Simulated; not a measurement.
# SrIr2: the cost of one run

Method: DFT PBE, scalar-relativistic, plane waves, PAW.

The COD entry's cell or inner coordinates are ideal or old and differ from later refinements, so a difference from it is no clean test against experiment.

### Step 1. The structure to begin with

It takes space group Fd-3m (No. 227, cubic). The conventional cell has a = 7.746 Å, b = 7.746 Å, c = 7.746 Å, α = 90.00°, β = 90.00°, γ = 90.00°. Sr (site symmetry -43m) has 12 Ir at 3.21 Å and 4 Sr at 3.35 Å as nearest neighbours. Ir (site symmetry -3m) has 6 Ir at 2.74 Å as nearest neighbours.

Structure file:

```xyz
6
Lattice="0.0000 3.8731 3.8731 3.8731 0.0000 3.8731 3.8731 3.8731 0.0000" Properties=species:S:1:pos:R:3 pbc="T T T"
Sr    0.0000    0.0000    0.0000
Sr    1.9366    1.9366    1.9366
Ir    4.8414    4.8414    4.8414
Ir    4.8414    2.9049    2.9049
Ir    2.9049    2.9049    4.8414
Ir    2.9049    4.8414    2.9049
```

This cell comes from an earlier session at PBE: 19.367 Å³/atom at -0.05 GPa, on a 10×10×10 mesh.

### Step 2. Field gradients and densities at the nuclei

The input, input.yaml:

```yaml
crystal:
  lattice:
    - [0.0, 3.8731333677, 3.8731333677]
    - [3.8731333677, 0.0, 3.8731333677]
    - [3.8731333677, 3.8731333677, 0.0]
  atoms:
    - { symbol: Sr, position: [0.0, 0.0, 0.0] }
    - { symbol: Sr, position: [0.25, 0.25, 0.25] }
    - { symbol: Ir, position: [0.625, 0.625, 0.625] }
    - { symbol: Ir, position: [0.125, 0.625, 0.625] }
    - { symbol: Ir, position: [0.625, 0.625, 0.125] }
    - { symbol: Ir, position: [0.625, 0.125, 0.625] }
basis:
  ecutwfc: 420
  ecutrho_ratio: 4
kpoints:
  mp_grid: { grid: [10, 10, 10] }
hamiltonian:
  xc: pbe
scf:
  occupations: { method: gaussian, width: 0.05 }
output:
  forces: true
  stress: true
  eigenvalues: true
  efg:
    contact_densities: true
    quadrupole_moments_barn: { Sr: 0.305, Ir: 0.751 }
```

Started as:

```bash
$ dft run input.yaml --threads 2 --pin off --max-ram 5120MiB --backend cpu --events-out ev --progress --plain --runs-dir out
```

**Question.** How long does this run take on 2 threads of AMD EPYC 9R45 (Zen 5), shared host, and how much memory does it need?

About 3.4 s, with a peak of 0.59 GiB.
